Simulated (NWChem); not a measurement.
# ethylene glycol (C2H6O2); SMILES OCCO

```xyz
10

O     -0.5854    -1.2983    -0.1735
C      0.6018    -0.6786     0.2661
C      0.5721     0.7317    -0.2799
O     -0.5727     1.4075     0.1481
H     -0.7204    -2.1096     0.3237
H      0.6459    -0.6349     1.3716
H      1.5061    -1.2094    -0.0924
H      1.4554     1.2877     0.0732
H      0.6346     0.6835    -1.3872
H     -1.3008     0.7902    -0.0032
```
Atoms are numbered in this order, from 1.

Program: NWChem. Medium grid unless said otherwise, to which SCAN and Minnesota functionals are sensitive. Structure relaxed at the PBE0/def2-SVP level. Hybrids' shares of exact exchange are those that their runs print; pure functionals count as 0. The functionals differ in more than this share.

```
row              share of exact exchange  orbital gap (eV)
---------------  -----------------------  ----------------
PBE/def2-SVP                        0.00              6.18
TPSS/def2-SVP                       0.00              6.58
B3LYP/def2-SVP                      0.20              8.20
PBE0/def2-SVP                       0.25              8.91
M05-2X/def2-SVP                     0.56          withheld
```

Task: Fit a straight line of the last column on the one before it, predict the withheld value, and compare with the run.

Result: 
1. Means of the 4 shown rows: x = 0.113, y = 7.468. Slope Σ(x − x̄)(y − ȳ)/Σ(x − x̄)² = 0.5071/0.05188 = 9.776; intercept 6.368.
2. The shown rows scatter about the line by 0.162 (root mean square); the largest residual is +0.21, at TPSS/def2-SVP.
3. At x = 0.56 (M05-2X/def2-SVP; beyond the shown range) the line gives 11.84.
4. The run gives 11.74, -0.10 from the line, 0.6 times the scatter.
